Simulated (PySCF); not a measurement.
# MnCl4 (+2): ligand-field states, part 2 of 2

PySCF 2.14.0. Atoms count from 0.

## 6. Ligand-field states: state-averaged CASSCF (angle to the S4 axis at 65°)

What the job is given:

```
{"job": {"kind": "lf", "basis": {"metal": "x2c-TZVPall", "ligand": "x2c-SVPall"}, "nevpt": true, "reuse": true}, "charge": 2, "metal": "Mn", "open_shell": "d1"}
Mn     0.000000     0.000000     0.000000
Cl     1.259283     1.259283     0.830445
Cl    -1.259283    -1.259283     0.830445
Cl    -1.259283     1.259283    -0.830445
Cl     1.259283    -1.259283    -0.830445
```

Method: state-averaged CASSCF of the metal d shell, SC-NEVPT2 on the averaged canonical orbitals, state-interaction spin-orbit coupling.

What it wrote:

```text
basis functions 120, electrons 91, active (1e, 5o)
start from the orbitals of the previous structure
stage 1: DIIS on the effective Fock matrix, level shift 0.30
cycle   1  E = -2997.6494889497  dE = -2.998e+03  max|g| = 1.197e+00
cycle   2  E = -2997.4062333387  dE =  2.433e-01  max|g| = 4.189e-01
cycle   3  E = -2997.4413103224  dE = -3.508e-02  max|g| = 1.723e+00
cycle   4  E = -2998.3882756814  dE = -9.470e-01  max|g| = 1.587e-01
cycle   5  E = -2998.4370373445  dE = -4.876e-02  max|g| = 1.372e-01
cycle   6  E = -2998.4420175395  dE = -4.980e-03  max|g| = 9.719e-02
cycle   7  E = -2998.5621934418  dE = -1.202e-01  max|g| = 1.899e-01
cycle   8  E = -2998.7085581127  dE = -1.464e-01  max|g| = 3.594e-01
cycle   9  E = -2998.8277470972  dE = -1.192e-01  max|g| = 3.847e-01
cycle  10  E = -2998.9055443579  dE = -7.780e-02  max|g| = 3.250e-01
cycle  11  E = -2998.9448985131  dE = -3.935e-02  max|g| = 2.463e-01
cycle  12  E = -2998.9500125222  dE = -5.114e-03  max|g| = 2.196e-01
cycle  13  E = -2998.9222212821  dE =  2.779e-02  max|g| = 2.379e-01
cycle  14  E = -2998.8326712167  dE =  8.955e-02  max|g| = 3.434e-01
cycle  15  E = -2998.6814897137  dE =  1.512e-01  max|g| = 6.634e-01
stage 2: quasi-Newton rotations from the point of smallest gradient
cycle  17  E = -2998.5349587738  dE = -9.294e-02  max|g| = 3.125e-01
cycle  18  E = -2998.7246278837  dE = -1.897e-01  max|g| = 5.434e-01
cycle  20  E = -2998.9063354168  dE = -1.817e-01  max|g| = 2.853e-01
cycle  21  E = -2998.9825368086  dE = -7.620e-02  max|g| = 2.938e-01
cycle  24  E = -2999.0099464644  dE = -2.741e-02  max|g| = 1.690e-01
cycle  25  E = -2999.0201113301  dE = -1.016e-02  max|g| = 4.417e-02
cycle  26  E = -2999.0222275968  dE = -2.116e-03  max|g| = 2.617e-02
cycle  27  E = -2999.0235988610  dE = -1.371e-03  max|g| = 1.400e-02
cycle  28  E = -2999.0239363879  dE = -3.375e-04  max|g| = 7.672e-03
cycle  29  E = -2999.0241049987  dE = -1.686e-04  max|g| = 3.937e-03
cycle  30  E = -2999.0241359081  dE = -3.091e-05  max|g| = 1.855e-03
cycle  31  E = -2999.0241427408  dE = -6.833e-06  max|g| = 7.713e-04
cycle  32  E = -2999.0241439509  dE = -1.210e-06  max|g| = 4.046e-04
cycle  33  E = -2999.0241444260  dE = -4.750e-07  max|g| = 2.535e-04
cycle  34  E = -2999.0241446235  dE = -1.975e-07  max|g| = 1.508e-04
cycle  35  E = -2999.0241446812  dE = -5.772e-08  max|g| = 5.072e-05
cycle  36  E = -2999.0241446861  dE = -4.954e-09  max|g| = 1.609e-05
cycle  37  E = -2999.0241446874  dE = -1.247e-09  max|g| = 1.075e-05
cycle  38  E = -2999.0241446880  dE = -6.635e-10  max|g| = 9.312e-06
converged average energy = -2999.0241446880

 mult deg   label        CASSCF/cm-1   NEVPT2/cm-1
   2   1   2A1                 0.0           0.0
   2   1   2B1              1055.5        3196.6
   2   2   2E               9524.0       14429.6
   2   1   2B2             21818.4       25839.5

spin-orbit levels / cm-1
      0.00  x2  2A1 1.00
   3197.00  x2  2B1 1.00
  14338.52  x2  2E 1.00
  14534.67  x2  2E 1.00
  25845.81  x2  2B2 1.00
```

It took 5.5 s on 1 thread of Arm Neoverse V2, shared host; peak memory 0.31 GiB.

Warnings kept with the result: an active orbital is not mainly the metal shell.

An active orbital is only 43 % metal, under the run's own bar for a metal shell, so levels, ζ, ground spin and magnetism of this run may not be those of the metal's shell and are not read here.

## 7. Ligand-field states: state-averaged CASSCF (angle to the S4 axis at 72°)

What the job is given:

```
{"job": {"kind": "lf", "basis": {"metal": "x2c-TZVPall", "ligand": "x2c-SVPall"}, "nevpt": true, "reuse": true}, "charge": 2, "metal": "Mn", "open_shell": "d1"}
Mn     0.000000     0.000000     0.000000
Cl     1.321460     1.321460     0.607218
Cl    -1.321460    -1.321460     0.607218
Cl    -1.321460     1.321460    -0.607218
Cl     1.321460    -1.321460    -0.607218
```

Level: state-averaged CASSCF of the metal d shell, SC-NEVPT2 on the averaged canonical orbitals, state-interaction spin-orbit coupling.

What it wrote:

```text
basis functions 120, electrons 91, active (1e, 5o)
start from the orbitals of the previous structure
stage 1: DIIS on the effective Fock matrix, level shift 0.30
cycle   1  E = -2996.4086454944  dE = -2.996e+03  max|g| = 1.489e+00
cycle   2  E = -2997.3123808325  dE = -9.037e-01  max|g| = 5.327e-01
cycle   3  E = -2998.3109096474  dE = -9.985e-01  max|g| = 1.046e+00
cycle   4  E = -2997.4005540800  dE =  9.104e-01  max|g| = 7.438e-01
cycle   5  E = -2995.6526036480  dE =  1.748e+00  max|g| = 2.751e+00
cycle   6  E = -2995.8231464746  dE = -1.705e-01  max|g| = 3.003e+00
cycle   7  E = -2996.2213401663  dE = -3.982e-01  max|g| = 2.857e+00
cycle   8  E = -2996.3451470493  dE = -1.238e-01  max|g| = 2.768e+00
cycle   9  E = -2996.2580969361  dE =  8.705e-02  max|g| = 2.762e+00
cycle  10  E = -2996.1348324802  dE =  1.233e-01  max|g| = 2.890e+00
...
cycle  38  E = -2998.9767923034  dE = -5.121e-05  max|g| = 2.329e-03
cycle  39  E = -2998.9768023609  dE = -1.006e-05  max|g| = 7.683e-04
cycle  40  E = -2998.9768045699  dE = -2.209e-06  max|g| = 3.790e-04
cycle  41  E = -2998.9768053626  dE = -7.927e-07  max|g| = 3.113e-04
cycle  42  E = -2998.9768056325  dE = -2.699e-07  max|g| = 2.132e-04
cycle  43  E = -2998.9768057691  dE = -1.365e-07  max|g| = 1.554e-04
cycle  44  E = -2998.9768058267  dE = -5.761e-08  max|g| = 8.728e-05
cycle  45  E = -2998.9768058442  dE = -1.745e-08  max|g| = 2.759e-05
cycle  46  E = -2998.9768058478  dE = -3.656e-09  max|g| = 3.547e-05
cycle  47  E = -2998.9768058482  dE = -3.965e-10  max|g| = 2.971e-05
cycle  48  E = -2998.9768058487  dE = -5.093e-10  max|g| = 7.889e-06
converged average energy = -2998.9768058487

 mult deg   label        CASSCF/cm-1   NEVPT2/cm-1
   2   1   2A1                 0.0           0.0
   2   1   2B1               728.5        6317.4
   2   2   2E               6697.3       14661.9
   2   1   2B2             26201.8       36369.7

spin-orbit levels / cm-1
      0.00  x2  2A1 1.00
   6316.20  x2  2B1 1.00
  14574.18  x2  2E 1.00
  14764.75  x2  2E 1.00
  36374.70  x2  2B2 1.00
```

It took 6.6 s on 1 thread of Arm Neoverse V2, shared host; peak memory 0.31 GiB.

Warnings kept with the result: an active orbital is not mainly the metal shell.

An active orbital is only 40 % metal, under the run's own bar for a metal shell, so levels, ζ, ground spin and magnetism of this run may not be those of the metal's shell and are not read here.

## 8. Ligand-field states: state-averaged CASSCF (angle to the S4 axis at 80°)

What the job is given:

```
{"job": {"kind": "lf", "basis": {"metal": "x2c-TZVPall", "ligand": "x2c-SVPall"}, "nevpt": true, "reuse": true}, "charge": 2, "metal": "Mn", "open_shell": "d1"}
Mn     0.000000     0.000000     0.000000
Cl     1.368356     1.368356     0.341219
Cl    -1.368356    -1.368356     0.341219
Cl    -1.368356     1.368356    -0.341219
Cl     1.368356    -1.368356    -0.341219
```

Method: state-averaged CASSCF of the metal d shell, SC-NEVPT2 on the averaged canonical orbitals, state-interaction spin-orbit coupling.

What it wrote:

```text
basis functions 120, electrons 91, active (1e, 5o)
start from the orbitals of the previous structure
stage 1: DIIS on the effective Fock matrix, level shift 0.30
cycle   1  E = -2995.6289664123  dE = -2.996e+03  max|g| = 1.945e+00
cycle   2  E = -2997.2303768438  dE = -1.601e+00  max|g| = 6.602e-01
cycle   3  E = -2997.4844682836  dE = -2.541e-01  max|g| = 4.124e-01
cycle   4  E = -2998.1856423653  dE = -7.012e-01  max|g| = 1.047e+00
cycle   5  E = -2997.8164917461  dE =  3.692e-01  max|g| = 1.510e+00
cycle   6  E = -2997.1915063480  dE =  6.250e-01  max|g| = 1.958e+00
cycle   7  E = -2996.5310691146  dE =  6.604e-01  max|g| = 2.533e+00
cycle   8  E = -2995.9392923199  dE =  5.918e-01  max|g| = 2.979e+00
cycle   9  E = -2995.6418503556  dE =  2.974e-01  max|g| = 3.186e+00
cycle  10  E = -2995.6082640748  dE =  3.359e-02  max|g| = 3.241e+00
...
cycle  52  E = -2998.9806997668  dE = -2.537e-07  max|g| = 1.536e-04
cycle  53  E = -2998.9807000745  dE = -3.077e-07  max|g| = 1.518e-04
cycle  55  E = -2998.9807001753  dE = -1.008e-07  max|g| = 1.603e-04
cycle  56  E = -2998.9807002589  dE = -8.353e-08  max|g| = 9.006e-05
cycle  57  E = -2998.9807002850  dE = -2.615e-08  max|g| = 8.228e-05
cycle  58  E = -2998.9807003095  dE = -2.450e-08  max|g| = 1.774e-04
cycle  59  E = -2998.9807003367  dE = -2.725e-08  max|g| = 4.686e-05
cycle  60  E = -2998.9807003482  dE = -1.146e-08  max|g| = 4.694e-05
cycle  61  E = -2998.9807003604  dE = -1.224e-08  max|g| = 2.803e-05
cycle  62  E = -2998.9807003628  dE = -2.384e-09  max|g| = 1.360e-05
cycle  63  E = -2998.9807003643  dE = -1.493e-09  max|g| = 8.610e-06
converged average energy = -2998.9807003643

 mult deg   label        CASSCF/cm-1   NEVPT2/cm-1
   2   1   2A1                 0.0           0.0
   2   1   2B1            -28538.5       82790.0
   2   2   2E             -20318.5       88141.3
   2   1   2B2             -2718.3      120180.6

spin-orbit levels / cm-1
      0.00  x2  2A1 1.00
  82778.87  x2  2B1 1.00
  88038.64  x2  2E 1.00
  88254.46  x2  2E 1.00
 120181.67  x2  2B2 1.00
```

It took 8.2 s on 1 thread of Arm Neoverse V2, shared host; peak memory 0.31 GiB.

Warnings kept with the result: an active orbital is not mainly the metal shell.

An active orbital is only 0 % metal, under the run's own bar for a metal shell, so levels, ζ, ground spin and magnetism of this run may not be those of the metal's shell and are not read here.

## 9. Ligand-field states: state-averaged CASSCF (angle to the S4 axis at 90°)

What the job is given:

```
{"job": {"kind": "lf", "basis": {"metal": "x2c-TZVPall", "ligand": "x2c-SVPall"}, "nevpt": true, "reuse": true}, "charge": 2, "metal": "Mn", "open_shell": "d1"}
Mn     0.000000     0.000000     0.000000
Cl     1.389465     1.389465     0.000000
Cl    -1.389465    -1.389465     0.000000
Cl    -1.389465     1.389465     0.000000
Cl     1.389465    -1.389465     0.000000
```

Method: state-averaged CASSCF of the metal d shell, SC-NEVPT2 on the averaged canonical orbitals, state-interaction spin-orbit coupling.

What it wrote:

```text
basis functions 120, electrons 91, active (1e, 5o)
start from the orbitals of the previous structure
stage 1: DIIS on the effective Fock matrix, level shift 0.30
cycle   1  E = -2994.2861708002  dE = -2.994e+03  max|g| = 2.706e+00
cycle   2  E = -2997.7985961859  dE = -3.512e+00  max|g| = 1.021e+00
cycle   3  E = -2996.1919088524  dE =  1.607e+00  max|g| = 4.974e-01
cycle   4  E = -2996.2680952439  dE = -7.619e-02  max|g| = 3.523e-01
cycle   5  E = -2996.2726531665  dE = -4.558e-03  max|g| = 3.296e-01
cycle   6  E = -2996.2063203327  dE =  6.633e-02  max|g| = 5.119e-01
cycle   7  E = -2996.2863474166  dE = -8.003e-02  max|g| = 3.422e-01
cycle   8  E = -2996.2749849441  dE =  1.136e-02  max|g| = 3.953e-01
cycle   9  E = -2996.2875916081  dE = -1.261e-02  max|g| = 3.827e-01
cycle  10  E = -2996.3282695451  dE = -4.068e-02  max|g| = 3.309e-01
...
cycle  33  E = -2998.8783990673  dE = -1.159e-06  max|g| = 5.507e-04
cycle  34  E = -2998.8784002751  dE = -1.208e-06  max|g| = 1.234e-03
cycle  35  E = -2998.8784024296  dE = -2.154e-06  max|g| = 1.698e-03
cycle  36  E = -2998.8784049070  dE = -2.477e-06  max|g| = 1.435e-03
cycle  37  E = -2998.8784063180  dE = -1.411e-06  max|g| = 6.479e-04
cycle  38  E = -2998.8784066316  dE = -3.135e-07  max|g| = 9.938e-05
cycle  39  E = -2998.8784066683  dE = -3.673e-08  max|g| = 5.842e-05
cycle  40  E = -2998.8784066705  dE = -2.167e-09  max|g| = 7.781e-05
cycle  41  E = -2998.8784066761  dE = -5.651e-09  max|g| = 2.053e-05
cycle  42  E = -2998.8784066773  dE = -1.169e-09  max|g| = 1.373e-05
cycle  43  E = -2998.8784066778  dE = -5.593e-10  max|g| = 6.367e-06
converged average energy = -2998.8784066778

 mult deg   label        CASSCF/cm-1   NEVPT2/cm-1
   2   1   2A1g                0.0           0.0
   2   1   2B2g            -1620.2       10575.7
   2   2   2Eg              3041.6       13479.7
   2   1   2B1g            28167.0       56394.3

spin-orbit levels / cm-1
      0.00  x2  2A1g 1.00
  10559.12  x2  2B2g 0.99
  13413.21  x2  2Eg 1.00
  13575.91  x2  2Eg 0.99
  56398.60  x2  2B1g 1.00
```

It took 6.1 s on 1 thread of Arm Neoverse V2, shared host; peak memory 0.31 GiB.

Warnings kept with the result: an active orbital is not mainly the metal shell.

An active orbital is only 40 % metal, under the run's own bar for a metal shell, so levels, ζ, ground spin and magnetism of this run may not be those of the metal's shell and are not read here.

## 10. Outcome

What follows sums up all 2 parts.

```
           quantity                          value
ligand-field states  no level gives a usable value
```

In words: Steps 2, 3, 4, 5, 6, 7, 8, 9 are set aside: its active space failed the test for the metal's shell.
